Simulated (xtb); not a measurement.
# CH4ClSeSi (SMILES C[Se][SiH]Cl): GFN1-xTB


Program for the calculation: xtb 6.7.1.

5 further runs of the same task are left out: 2 that didn't finish, 3 set aside as unsound or not needed.

### 1 The system as given

CH4ClSeSi: 8 atoms, total charge 0, spin state doublet. SMILES: `C[Se][SiH]Cl`. The shape was relaxed beforehand at GFN2-xTB. This is one conformer, not always the lowest.

Bond lengths: C1–Se2 1.960 Å, Se2–Si3 2.296 Å, Si3–Cl4 2.033 Å, C1–H5 1.086 Å, C1–H6 1.087 Å, C1–H7 1.086 Å, Si3–H8 1.463 Å. Angles: C1–Se2–Si3 96.7°, Se2–Si3–Cl4 111.2°, Se2–C1–H5 107.5°, Se2–C1–H6 109.1°, Se2–C1–H7 109.2°, Se2–Si3–H8 104.5°, Cl4–Si3–H8 108.0°, H5–C1–H6 110.1°, H5–C1–H7 110.2°, H6–C1–H7 110.5°.

### 2 Energy and gradient at GFN1-xTB

Input file geom.xyz:

```xyz
8
CH4ClSeSi
C     -0.97698     0.90488     0.43109
Se    -1.02086    -0.84211    -0.45573
Si     1.20724    -0.92037    -1.00614
Cl     2.37618    -0.52956     0.61001
H     -1.98759     1.12964     0.75929
H     -0.30818     0.85384     1.28644
H     -0.63544     1.65595    -0.27574
H      1.43782    -2.30926    -1.40503
```

Run with:

```sh
$ xtb geom.xyz --grad --gfn 1 --chrg 0 --uhf 1 --json > xtb.out 2> xtb.err
```

The log of the run, cut to the lines that bear on the results:

```text
* xtb version 6.7.1
[...]
          :  # basis functions                  42          :
[...]
          :  # electrons                        25          :
[...]
          :  Hamiltonian                  GFN1-xTB          :
[...]
          :  net charge                          0          :
          :  unpaired electrons                  1          :
[...]
   *** convergence criteria satisfied after 11 iterations ***
[...]
         ::                     SUMMARY                     ::
         :::::::::::::::::::::::::::::::::::::::::::::::::::::
         :: total energy             -13.747151386429 Eh    ::
         :: gradient norm              0.021616381770 Eh/a0 ::
         :: HOMO-LUMO gap              2.645855880194 eV    ::
         ::.................................................::
         :: SCC energy               -13.826610057975 Eh    ::
         :: -> electrostatic           0.001219375859 Eh    ::
         :: repulsion energy           0.082976731633 Eh    ::
         :: dispersion energy         -0.003518060087 Eh    ::
         :: halogen bond corr.         0.000000000000 Eh    ::
         :: add. restraining           0.000000000000 Eh    ::
         :: total charge               0.000000000000 e     ::
         :::::::::::::::::::::::::::::::::::::::::::::::::::::
[...]
        13        1.0000           -0.3144596              -8.5569 (HOMO)
        14                         -0.2172262              -5.9110 (LUMO)
[...]
     #   Z sym  total        # sym  WBO       # sym  WBO       # sym  WBO
 ---------------------------------------------------------------------------
     1   6      3.992 --     7      1.000     6      1.000     5      0.999
                             2      0.929
     2  34      2.309 --     3      1.311     1      0.929
     3  14      3.769 --     4      1.429     2      1.311     8      0.945
     4  17      1.498 --     3      1.429
     5   1      1.012 --     1      0.999
     6   1      1.014 --     1      1.000
     7   1      1.013 --     1      1.000
     8   1      1.011 --     3      0.945
 ---------------------------------------------------------------------------
[...]
          | TOTAL ENERGY              -13.747151386429 Eh   |
          | GRADIENT NORM               0.021616381770 Eh/α |
          | HOMO-LUMO GAP               2.645855880194 eV   |
           -------------------------------------------------
[...]
```

Standard error:

```text
normal termination of xtb
```

It took 0.026 s on 1 thread of Arm Neoverse V1, shared host.

### 3 A single-point energy at GFN1-xTB (ddCOSMO dmf)

Input file input.inp:

```
$chrg 0
$spin 1
$end
```

Input file coord:

```
$coord angs
    -0.9769800     0.9048800     0.4310900  C
    -1.0208600    -0.8421100    -0.4557300  Se
     1.2072400    -0.9203700    -1.0061400  Si
     2.3761800    -0.5295600     0.6100100  Cl
    -1.9875900     1.1296400     0.7592900  H
    -0.3081800     0.8538400     1.2864400  H
    -0.6354400     1.6559500    -0.2757400  H
     1.4378200    -2.3092600    -1.4050300  H
$end
```

Run with:

```sh
$ xtb coord --dipole --scc --input input.inp --cosmo dmf --gfn1 | tee out.txt
```

The log of the run, cut to the lines that bear on the results:

```text
* xtb version 6.7.1
[...]
[WARNING] Please study the warnings concerning your input carefully
-1- prog_main_parseArguments: The use of '--gfn1' is discouraged, please use '--gfn 1' next time
########################################################################
[...]
      * Solvation model:               COSMO
        Solvent                        dmf
[...]
        Solvent mass                       7.3100E+01 g/mol
[...]
          :  # basis functions                  42          :
[...]
          :  # electrons                        25          :
[...]
          :  Hamiltonian                  GFN1-xTB          :
[...]
          :  net charge                          0          :
          :  unpaired electrons                  1          :
[...]
   *** convergence criteria satisfied after 10 iterations ***
[...]
         ::                     SUMMARY                     ::
         :::::::::::::::::::::::::::::::::::::::::::::::::::::
         :: total energy             -13.762769659014 Eh    ::
         :: w/o Gsasa/hb/shift       -13.747898418503 Eh    ::
         :: gradient norm              0.024794146198 Eh/a0 ::
         :: HOMO-LUMO gap              2.674892133942 eV    ::
         ::.................................................::
         :: SCC energy               -13.842228330560 Eh    ::
         :: -> electrostatic           0.001599288100 Eh    ::
         :: -> Gsolv                  -0.015782296902 Eh    ::
         ::    -> Gelec               -0.000911056392 Eh    ::
         ::    -> Gsasa               -0.014871240511 Eh    ::
         ::    -> Ghb                  0.000000000000 Eh    ::
         ::    -> Gshift               0.000000000000 Eh    ::
         :: repulsion energy           0.082976731633 Eh    ::
         :: dispersion energy         -0.003518060087 Eh    ::
         :: halogen bond corr.         0.000000000000 Eh    ::
[...]
        13        1.0000           -0.3135544              -8.5322 (HOMO)
        14                         -0.2152539              -5.8574 (LUMO)
[...]
          | TOTAL ENERGY              -13.762769659014 Eh   |
          | GRADIENT NORM               0.024794146198 Eh/α |
          | HOMO-LUMO GAP               2.674892133942 eV   |
           -------------------------------------------------
[...]
```

Standard error:

```text
normal termination of xtb
```

Wall time 0.066 s (1 thread of Arm Neoverse V1, shared host).

### 4 Summary of results

Level: GFN1-xTB.

| quantity | value |
| --- | --- |
| gas phase: total energy | -13.74715 Eh |
| gas phase: dipole moment | 1.05 D |
| gas phase: HOMO energy (partly filled) | -8.56 eV |
| gas phase: LUMO energy | -5.91 eV |
| gas phase: dispersion energy | -9.24 kJ/mol |
| gas phase: largest force on an atom | 0.812 eV/Å |
| ddCOSMO, dmf: total energy | -13.76277 Eh |
| ddCOSMO, dmf: dipole moment | 1.26 D |
| ddCOSMO, dmf: HOMO energy (partly filled) | -8.53 eV |
| ddCOSMO, dmf: LUMO energy | -5.86 eV |
| ddCOSMO, dmf: dispersion energy | -9.24 kJ/mol |
| ddCOSMO, dmf: solvent term in the energy | -41.4 kJ/mol |
| energy change from gas to solvent at fixed shape | -0.425 eV |

**Reading.** The solvent model (ddCOSMO, dmf) lowers the energy by 0.42 eV (−41.0 kJ/mol) at the same shape. The largest force (gas phase) is 0.81 eV/Å: the shape isn't a stationary point for this species at this level. Mulliken charges (ddCOSMO, dmf) run from -0.14 on Cl4 to +0.19 on Si3.
